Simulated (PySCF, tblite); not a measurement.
**C₅H₁₅B₂NO₂: geometry, infrared bands and NMR shifts**

Aim: predict the infrared bands and NMR shifts of C₅H₁₅B₂NO₂ (`C[N+]1(C)[BH2-]CC[C@H]1B(O)O`).

The runs use tblite 0.8.0 and PySCF 2.14.0, with density-fitted response routines of our own; the level of theory stands in each step. All values are computed, except where a source is named. Atoms are numbered from 0 throughout.

## Step 1: Starting geometry

25 atoms, charge 0, multiplicity 1; geometry from: force field or distance geometry start.

Bonds of the start (Å): C0–N1 1.44, N1–C2 1.43, N1–B3 1.54, B3–C4 1.58, C4–C5 1.51, C5–C6 1.51, C6–B7 1.58, B7–O8 1.47, B7–O9 1.47, C6–N1 1.43, C0–H10 1.13, C0–H11 1.11, C0–H12 1.12, C2–H13 1.10, C2–H14 1.10, C2–H15 1.13, B3–H16 1.19, B3–H17 1.17, C4–H18 1.10, C4–H19 1.12, C5–H20 1.10, C5–H21 1.11, C6–H22 1.10, O8–H23 0.99, O9–H24 0.97.

## Step 2: Optimising the geometry with GFN2-xTB

The job: settings as JSON, then the geometry in Å.

```
{"job": {"kind": "relax", "xc": "GFN2-xTB", "basis": "xTB"}, "charge": 0, "multiplicity": 1}
C     -0.902000    -0.753900     1.174900
N     -0.662900    -0.240200    -0.153000
C     -1.273400    -1.153100    -1.075700
B     -1.380400     1.112500    -0.324000
C     -0.303100     2.170200     0.147200
C      0.983300     1.388800     0.262200
C      0.699300     0.079400    -0.439100
B      1.757300    -1.006900    -0.007800
O      2.690800    -0.639500     1.060800
O      2.354100    -1.803200    -1.088700
H     -1.906900    -1.268000     1.119200
H     -0.203700    -1.546100     1.502300
H     -0.933200     0.048100     1.956500
H     -1.034800    -2.194000    -0.812800
H     -0.989300    -0.946400    -2.116300
H     -2.386200    -1.011700    -0.970000
H     -2.370500     1.126600     0.339400
H     -1.598300     1.269600    -1.466100
H     -0.535900     2.647100     1.113800
H     -0.198900     2.930800    -0.670200
H      1.820900     1.932600    -0.210300
H      1.231200     1.261900     1.337300
H      0.765400     0.295600    -1.519000
H      2.372600    -0.969600     1.933500
H      1.993900    -2.706600    -1.085100
```

Started as:

```bash
$ OMP_NUM_THREADS=1 python probes_run.py task.json out
```

This one command runs all jobs of the session in turn.

The log of the run:

```text
step      E/eV     max force
  0    -867.88214    4.188
  1    -868.49464    2.305
  2    -868.76000    1.243
  3    -868.84350    0.984
  4    -868.99278    0.813
  5    -869.04978    1.144
  6    -869.14710    1.354
  7    -869.22688    1.025
  8    -869.34815    0.839
  9    -869.39839    0.900
 10    -869.49766    1.324
 11    -869.53006    1.804
 12    -869.64128    0.836
 13    -869.72036    0.798
 14    -869.80784    1.286
 15    -869.87543    1.026
 16    -869.95229    0.931
 17    -870.00216    1.123
 18    -870.05908    0.865
 19    -870.10811    0.728
 20    -870.14181    0.356
 21    -870.15500    0.421
 22    -870.16707    0.243
 23    -870.17370    0.172
 24    -870.17919    0.154
 25    -870.18233    0.128
 26    -870.18551    0.111
 27    -870.18833    0.110
 28    -870.19153    0.160
 29    -870.19440    0.148
 30    -870.19686    0.088
 31    -870.19874    0.085
 32    -870.20029    0.081
 33    -870.20171    0.095
 34    -870.20315    0.088
 35    -870.20465    0.102
 36    -870.20602    0.095
 37    -870.20718    0.094
 38    -870.20826    0.080
 39    -870.20938    0.096
 40    -870.21052    0.087
 41    -870.21164    0.072
 42    -870.21270    0.088
 43    -870.21363    0.079
 44    -870.21436    0.058
 45    -870.21496    0.058
 46    -870.21557    0.051
 47    -870.21623    0.053
 48    -870.21688    0.065
 49    -870.21744    0.062
 50    -870.21796    0.065
 51    -870.21849    0.054
 52    -870.21904    0.057
 53    -870.21952    0.049
 54    -870.21990    0.043
 55    -870.22029    0.055
 56    -870.22079    0.054
 57    -870.22132    0.054
 58    -870.22174    0.047
 59    -870.22206    0.048
 60    -870.22238    0.044
 61    -870.22275    0.045
 62    -870.22308    0.035
 63    -870.22330    0.027
 64    -870.22347    0.030
 65    -870.22366    0.033
 66    -870.22388    0.036
 67    -870.22406    0.030
 68    -870.22421    0.028
 69    -870.22438    0.031
 70    -870.22463    0.044
 71    -870.22496    0.049
 72    -870.22539    0.044
 73    -870.22590    0.054
 74    -870.22660    0.067
 75    -870.22762    0.089
 76    -870.22894    0.105
 77    -870.23022    0.073
 78    -870.23116    0.054
 79    -870.23183    0.055
 80    -870.23243    0.081
 81    -870.23309    0.088
 82    -870.23385    0.065
 83    -870.23460    0.051
 84    -870.23502    0.057
 85    -870.23590    0.050
 86    -870.23649    0.050
 87    -870.23703    0.052
 88    -870.23741    0.055
 89    -870.23791    0.050
 90    -870.23852    0.076
 91    -870.23925    0.067
 92    -870.23981    0.066
 93    -870.24024    0.053
 94    -870.24052    0.050
 95    -870.24103    0.049
 96    -870.24142    0.048
 97    -870.24201    0.043
 98    -870.24263    0.051
 99    -870.24348    0.055
100    -870.24452    0.067
101    -870.24555    0.123
102    -870.24211    0.359
103    -870.24696    0.133
104    -870.24766    0.099
105    -870.24909    0.102
106    -870.25106    0.095
107    -870.25223    0.080
108    -870.25423    0.058
109    -870.25511    0.057
110    -870.25576    0.054
111    -870.25621    0.048
112    -870.25679    0.047
113    -870.25745    0.057
114    -870.25807    0.049
115    -870.25863    0.047
116    -870.25918    0.044
117    -870.25969    0.042
118    -870.26007    0.035
119    -870.26037    0.035
120    -870.26066    0.041
121    -870.26095    0.038
122    -870.26120    0.041
123    -870.26142    0.037
124    -870.26163    0.034
125    -870.26185    0.030
126    -870.26206    0.034
127    -870.26223    0.029
128    -870.26239    0.032
129    -870.26258    0.032
130    -870.26285    0.041
131    -870.26315    0.039
132    -870.26338    0.034
133    -870.26351    0.017
134    -870.26358    0.022
135    -870.26364    0.030
136    -870.26373    0.027
137    -870.26387    0.025
138    -870.26397    0.028
139    -870.26407    0.022
140    -870.26413    0.016
141    -870.26418    0.012
142    -870.26422    0.012
143    -870.26427    0.011
144    -870.26432    0.014
145    -870.26436    0.019
146    -870.26440    0.015
147    -870.26444    0.012
148    -870.26447    0.011
149    -870.26450    0.010
150    -870.26454    0.012
151    -870.26459    0.013
152    -870.26463    0.016
153    -870.26467    0.019
154    -870.26472    0.017
155    -870.26477    0.020
156    -870.26483    0.026
157    -870.26491    0.025
158    -870.26498    0.039
159    -870.26508    0.026
160    -870.26520    0.022
161    -870.26532    0.024
162    -870.26542    0.036
163    -870.26556    0.036
164    -870.26572    0.025
165    -870.26584    0.035
166    -870.26595    0.062
167    -870.26611    0.030
168    -870.26631    0.028
169    -870.26647    0.038
170    -870.26665    0.034
171    -870.26683    0.030
172    -870.26699    0.043
173    -870.26723    0.065
174    -870.26748    0.050
175    -870.26780    0.044
176    -870.26805    0.035
177    -870.26832    0.027
178    -870.26877    0.059
179    -870.26898    0.069
180    -870.26930    0.050
181    -870.26958    0.037
182    -870.26986    0.033
183    -870.27013    0.034
184    -870.27036    0.041
185    -870.27062    0.046
186    -870.27090    0.055
187    -870.27117    0.043
188    -870.27144    0.032
189    -870.27178    0.033
190    -870.27212    0.036
191    -870.27245    0.033
192    -870.27266    0.033
193    -870.27283    0.025
194    -870.27297    0.023
195    -870.27309    0.019
196    -870.27317    0.019
197    -870.27323    0.022
198    -870.27329    0.021
199    -870.27337    0.016
200    -870.27342    0.014
201    -870.27344    0.012
202    -870.27346    0.008
```

Step by step: (not every step is listed)

```csv
step,energy from step 0 (eV),largest force (eV/Å)
0,0.0000,4.1879
1,-0.6125,2.3053
2,-0.8779,1.2430
3,-0.9614,0.9841
4,-1.1106,0.8130
5,-1.1676,1.1443
6,-1.2650,1.3537
7,-1.3447,1.0245
8,-1.4660,0.8393
26,-2.3034,0.1111
44,-2.3322,0.0581
62,-2.3409,0.0349
80,-2.3503,0.0810
98,-2.3605,0.0506
116,-2.3770,0.0439
134,-2.3814,0.0221
152,-2.3825,0.0158
170,-2.3845,0.0340
188,-2.3893,0.0322
197,-2.3911,0.0224
198,-2.3911,0.0207
199,-2.3912,0.0164
200,-2.3913,0.0136
201,-2.3913,0.0118
202,-2.3913,0.0080
```

Distances of close pairs at the start and the end, largest changes first:

```csv
bond,before (Å),after (Å),change (Å)
B7–O9,1.469,1.352,-0.118
B7–O8,1.466,1.357,-0.109
N1–B3,1.541,1.645,+0.105
B3–C4,1.582,1.636,+0.055
N1–C6,1.428,1.480,+0.052
C0–H10,1.130,1.088,-0.042
C2–H15,1.127,1.088,-0.039
C6–B7,1.577,1.613,+0.037
```

The final coordinates are the input of the step that follows.

## Step 3: Harmonic vibrations with GFN2-xTB

The job: settings as JSON, then the geometry in Å.

```
{"job": {"kind": "ir", "xc": "GFN2-xTB", "basis": "xTB"}, "charge": 0, "multiplicity": 1}
C     -1.043361    -0.798791     1.093588
N     -0.748198    -0.236763    -0.222098
C     -1.187717    -1.174931    -1.248572
B     -1.465937     1.235868    -0.376566
C     -0.378790     2.170796     0.411839
C      0.922364     1.351106     0.479519
C      0.691647     0.077363    -0.358916
B      1.761755    -1.090703    -0.053033
O      3.059005    -0.797024     0.215938
O      1.420136    -2.398127    -0.082539
H     -2.109979    -1.001600     1.162077
H     -0.487026    -1.723885     1.253109
H     -0.785543    -0.077789     1.862696
H     -0.678317    -2.133778    -1.140152
H     -0.978141    -0.762209    -2.232877
H     -2.263069    -1.316559    -1.160543
H     -2.547702     1.175225     0.117586
H     -1.508770     1.468835    -1.547031
H     -0.692919     2.443782     1.420256
H     -0.199065     3.109748    -0.110739
H      1.773689     1.906133     0.078466
H      1.169503     1.083150     1.510864
H      0.813333     0.377020    -1.407976
H      3.297710     0.127780     0.254260
H      2.154459    -2.990505     0.089978
```

The log of the run:

```text
mode    cm-1     km/mol
  1      28.8      1.52
  2      81.4      0.29
  3     121.0      5.91
  4     159.6      7.89
  5     231.2      0.75
  6     247.1      0.19
  7     254.2      0.89
  8     281.8      3.50
  9     316.1      3.02
 10     320.6      4.67
 11     378.1      1.73
 12     435.0      5.80
 13     469.2      1.29
 14     515.2     11.55
 15     541.1      4.21
 16     567.4     65.44
 17     601.8      2.57
 18     643.9    272.70
 19     664.3     31.27
 20     726.6     24.07
 21     744.7     32.94
 22     861.5      0.59
 23     876.4      7.36
 24     910.3     24.63
 25     946.6    119.53
 26     960.5    104.57
 27     970.6     78.46
 28     999.3     20.20
 29    1025.9     34.87
 30    1033.5     11.84
 31    1053.8     21.45
 32    1083.2     16.30
 33    1090.6     99.98
 34    1092.5      7.60
 35    1133.9     37.59
 36    1165.4     23.98
 37    1206.8     43.49
 38    1226.2     92.83
 39    1236.7     10.06
 40    1240.1    218.13
 41    1256.2     13.84
 42    1263.7     26.78
 43    1271.8     92.21
 44    1284.2    284.72
 45    1318.4     38.64
 46    1335.9     12.16
 47    1400.9      2.12
 48    1422.4      0.23
 49    1465.9      1.96
 50    1475.2      6.86
 51    1479.1      5.14
 52    1490.4      8.23
 53    1510.8      4.56
 54    1536.1      0.39
 55    2420.5    258.93
 56    2458.7    238.87
 57    2905.5     17.19
 58    2933.4     41.24
 59    2961.4     56.76
 60    2977.6    125.25
 61    2993.5     11.62
 62    2997.1     35.66
 63    3008.8     89.52
 64    3028.9      5.66
 65    3035.0     32.84
 66    3037.5     22.24
 67    3068.1     11.63
 68    3593.0     15.49
 69    3643.6     25.49
```

Which atoms move in the most intense modes:

```csv
cm⁻¹,km/mol,atoms
644,272.7,"H24 67 %, B7 12 %, O9 10 %"
947,119.5,H23 52 %
960,104.6,"H23 18 %, H24 17 %, O8 11 %, H17 11 %"
1240,218.1,"B7 29 %, N1 12 %, H19 11 %"
1284,284.7,"B7 61 %, O9 16 %"
2420,258.9,H17 82 %
2459,238.9,"H16 83 %, H17 11 %"
2978,125.2,"H18 72 %, H19 13 %"
```

## Step 4: Nuclear shieldings: PBE0/pcSseg-1

Same as in step 3 but for these lines:

```diff
@@ -1,2 +1,2 @@
-{"job": {"kind": "ir", "xc": "GFN2-xTB", "basis": "xTB"}, "charge": 0, "multiplicity": 1}
+{"job": {"kind": "nmr", "xc": "PBE0", "basis": "pcSseg-1"}, "charge": 0, "multiplicity": 1}
 C     -1.043361    -0.798791     1.093588
```

Level: GIAO PBE0/pcSseg-1 NMR shielding, non-relativistic, gas phase.

The log of the run:

```text
coarse grid: 20136 points
cycle   1  E = -453.7313286910  dE =  1.344e+00  |g| = 9.517e-01  |ddm| = 4.251e+00
cycle   2  E = -453.6131957021  dE =  1.181e-01  |g| = 1.270e+00  |ddm| = 1.713e+00
cycle   3  E = -453.9144684143  dE = -3.013e-01  |g| = 9.649e-02  |ddm| = 9.822e-01
cycle   4  E = -453.9162742872  dE = -1.806e-03  |g| = 4.160e-02  |ddm| = 1.282e-01
cycle   5  E = -453.9166893065  dE = -4.150e-04  |g| = 1.052e-02  |ddm| = 4.904e-02
cycle   6  E = -453.9167116278  dE = -2.232e-05  |g| = 3.730e-03  |ddm| = 1.174e-02
cycle   7  E = -453.9167142560  dE = -2.628e-06  |g| = 8.296e-04  |ddm| = 2.609e-03
final grid: 192448 points
cycle   8  E = -453.9919925773  dE = -9.755e-05  |g| = 1.205e-02  |ddm| = 5.094e-02
cycle   9  E = -453.9919709203  dE =  2.166e-05  |g| = 1.574e-02  |ddm| = 2.412e-02
cycle  10  E = -453.9920272245  dE = -5.630e-05  |g| = 1.437e-03  |ddm| = 1.369e-02
cycle  11  E = -453.9920276130  dE = -3.884e-07  |g| = 3.347e-04  |ddm| = 1.189e-03
cycle  12  E = -453.9920276328  dE = -1.988e-08  |g| = 9.530e-05  |ddm| = 2.599e-04
cycle  13  E = -453.9920276344  dE = -1.591e-09  |g| = 4.043e-05  |ddm| = 1.057e-04
cycle  14  E = -453.9920276348  dE = -3.517e-10  |g| = 6.770e-06  |ddm| = 3.962e-05
converged SCF energy = -453.9920276348

GIAO shielding tensors (ppm)
atom      isotropic    diamagn.    paramagn.     s11        s22        s33       span
  0 C      142.451     250.643    -108.192    110.557    132.498    184.298     73.740
  1 N      200.007     320.653    -120.646    176.087    196.500    227.433     51.346
  2 C      135.924     247.732    -111.808    102.992    120.744    184.035     81.043
  3 B      107.221     188.469     -81.248     82.253     97.229    142.180     59.927
  4 C      176.581     249.081     -72.499    154.096    176.113    199.535     45.439
  5 C      156.184     251.404     -95.219    122.073    165.572    180.908     58.836
  6 C      124.477     257.410    -132.933     86.161    118.903    168.366     82.205
  7 B       72.330     194.921    -122.591     57.390     67.010     92.590     35.200
  8 O      202.820     386.997    -184.177     89.558    251.267    267.636    178.079
  9 O      214.505     388.280    -173.776    122.233    246.612    274.669    152.436
 10 H       29.354      31.330      -1.976     25.202     26.707     36.153     10.951
 11 H       28.973      32.127      -3.153     23.289     29.306     34.324     11.035
 12 H       29.141      32.896      -3.755     24.404     28.089     34.930     10.526
 13 H       28.138      30.764      -2.625     22.354     28.483     33.577     11.223
 14 H       29.251      31.028      -1.777     25.400     26.650     35.704     10.304
 15 H       28.912      30.098      -1.186     24.696     26.122     35.918     11.221
 16 H       29.330      32.054      -2.723     25.526     28.445     34.020      8.494
 17 H       29.444      32.410      -2.966     24.872     29.406     34.054      9.182
 18 H       30.782      31.483      -0.701     26.718     27.423     38.206     11.488
 19 H       30.611      31.135      -0.523     26.105     27.475     38.254     12.149
 20 H       29.733      33.140      -3.407     23.969     29.381     35.850     11.882
 21 H       29.912      34.143      -4.231     25.327     29.327     35.081      9.754
 22 H       29.072      35.512      -6.439     25.615     28.570     33.032      7.417
 23 H       27.407      33.111      -5.704     20.057     26.884     35.280     15.224
 24 H       27.337      29.342      -2.005     21.189     22.661     38.160     16.971
```

Wall time 2.1 min (1 thread of Arm Neoverse N1, shared host); peak memory 1.1 GiB.

The references, computed at this level on geometries of the same kind, shield at (ppm): 1H TMS 31.72, 13C TMS 186.9, 15N NH3 267.7, 17O H2O 336.1, 11B BF3·OEt2 100.1. Their shielding less the atom's gives the shift. The references are single molecules in the gas phase, so shifts against H2O, NH3, PH3, H3PO4 or CFCl3 are not on the usual liquid scales and can be off by tens of ppm. Atoms listed in one row are averaged.

```csv
atoms,environment,σ (ppm),δ (ppm),δ scaled to CDCl3
C6,sp3 CH bonded to B and N,124.5,62.4,59.0
C2,methyl carbon bonded to N,135.9,51.0,47.9
C0,methyl carbon bonded to N,142.5,44.5,41.5
C5,sp3 CH2 in a ring,156.2,30.7,28.1
C4,sp3 CH2 bonded to B,176.6,10.3,8.2
"H23, H24",hydrogen on an oxygen bonded to B,27.37,4.34,–
"H13, H14, H15",hydrogen on a methyl carbon bonded to N,28.77,2.95,2.89
H22,hydrogen on an sp3 CH bonded to B and N,29.07,2.64,2.60
"H10, H11, H12",hydrogen on a methyl carbon bonded to N,29.16,2.56,2.52
H16,"hydrogen on a boron bonded to C, N, in a 5-membered ring",29.33,2.39,–
H17,"hydrogen on a boron bonded to C, N, in a 5-membered ring",29.44,2.27,–
H20,hydrogen on an sp3 CH2 in a ring,29.73,1.98,1.98
H21,hydrogen on an sp3 CH2 in a ring,29.91,1.81,1.81
H19,hydrogen on an sp3 CH2 bonded to B,30.61,1.11,1.15
H18,hydrogen on an sp3 CH2 bonded to B,30.78,0.93,0.99
N1,donor nitrogen of a Lewis adduct,200.0,67.7,–
B7,"boron bonded to C, 2 O",72.3,27.7,–
B3,"boron bonded to C, N, 2 H, in a 5-membered ring",107.2,-7.2,–
"O8, O9","oxygen bonded to B, H",208.7,127.4,–
```

The scaled column applies a straight-line fit of computed shieldings to shifts measured in CDCl3 (root-mean-square error 0.16 ppm for H, 1.9 ppm for C).

The run also stored atomic charges by several schemes (e):

```csv
atoms,Mulliken,IAO,Hirshfeld,ESP fit
C0,-0.08,-0.31,-0.05,-0.62
N1,-0.67,0.00,0.05,0.34
C2,-0.07,-0.31,-0.05,-0.49
B3,0.10,-0.22,-0.04,0.03
C4,-0.39,-0.39,-0.15,-0.13
C5,-0.23,-0.25,-0.08,-0.26
C6,-0.28,-0.18,-0.04,0.06
B7,0.62,0.49,0.25,0.54
"O8, O9",-0.41,-0.55,-0.24,-0.69
```

Mayer bond orders: C0–N1 0.90, N1–C2 0.92, N1–B3 0.58, B3–C4 0.91, C4–C5 1.02, C5–C6 1.03, C6–B7 0.88, B7–O8 1.24, B7–O9 1.21, C6–N1 0.85.

Ring of atoms N1, B3, C4, C5, C6: NICS(0) -5.8, NICS(1) -3.5, NICS(1)zz -4.0 ppm (means of both faces).

Orbitals, density, ELF and potential are computed afterwards from the orbital file.

Frontier orbitals at PBE0/pcSseg-1, with the share of their density that lies nearest to each atom:

```csv
orbital,energy (eV),lies on
HOMO,-7.20,H17 39 %; B3 16 %; H16 15 %
LUMO,0.65,B7 17 %; H23 11 %; 4 H atoms about 8 % each
```

ELF in a plane through or near 9 of the atoms.

Ten even steps from '0' (0.00) to '9' (1.00):
```
0000000000000000000000000000
0000000000000000000000000000
0000000000000000000000000000
0000000000005871000000000000
0000000276018995014520000000
0000011699419997169982000000
0000367788305866689982000000
0000479556215746726630000000
0000135783383672498610000000
0000000226291252221220000000
0000243685375887755454100000
0000677787101645825888400000
0000134787013697314887300000
0000001451199536500232000000
0000000000799789960000000000
0000000000695289980000000000
0000000000020069950000000000
0000000000000001100000000000
0000000000000000000000000000
0000000000000000000000000000
```
The map spans 12.4 Å across and 10.6 Å up, centred on the molecule. Atoms in the plane (x, y in Å): N1 (0.4, -0.7), B3 (1.9, -0.2), C6 (-0.5, 0.4), B7 (-2.0, 0.4), O8 (-2.8, 1.5), H13 (-0.9, -2.3), H15 (0.8, -2.7), H20 (0.0, 2.5), H23 (-2.4, 2.3).

On the surface of density 0.002 e/bohr³ the electrostatic potential runs from -1.57 to 2.48 V.

## Step 5: What came out

| quantity | value |
| --- | --- |
| strongest single infrared mode (GFN2-xTB) | 1284 cm⁻¹, 285 km/mol |
| zero-point energy (GFN2-xTB) | 133.0 kcal/mol |
| 13C shifts against TMS (PBE0/pcSseg-1) | 62.4, 51.0, 44.5, 30.7, 10.3 ppm |
| 1H shifts against TMS (PBE0/pcSseg-1, means over atoms taken as alike) | 4.34, 2.95, 2.64, 2.56, 2.39, 2.27, 1.98, 1.81, 1.11, 0.93 ppm |
| 15N shifts against NH3 (PBE0/pcSseg-1) | 67.7 ppm |
| 11B shifts against BF3·OEt2 (PBE0/pcSseg-1) | 27.7, -7.2 ppm |
| 17O shifts against H2O (PBE0/pcSseg-1, means over atoms taken as alike) | 127.4 ppm |
| surface potential, least and greatest | -1.57 V and 2.48 V |

In words: Relaxing lowered the energy by 2.391 eV in 202 steps; the close pair that moved most is B7–O9, from 1.469 to 1.352 Å. No mode is imaginary among the 69: a minimum at this level. The strongest single mode, at 1284 cm⁻¹, moves mainly B7. Unscaled tight-binding wavenumbers are off by several per cent, some by more. Its intensities can rank the bands wrongly. C6 (sp3 CH bonded to B and N) lies farthest downfield among carbon, at 62.4 ppm; deshielded by the electronegative neighbour. At PBE0/pcSseg-1: Shielding is most anisotropic at O8, O9 (span 165 ppm, paramagnetic term -179 ppm).
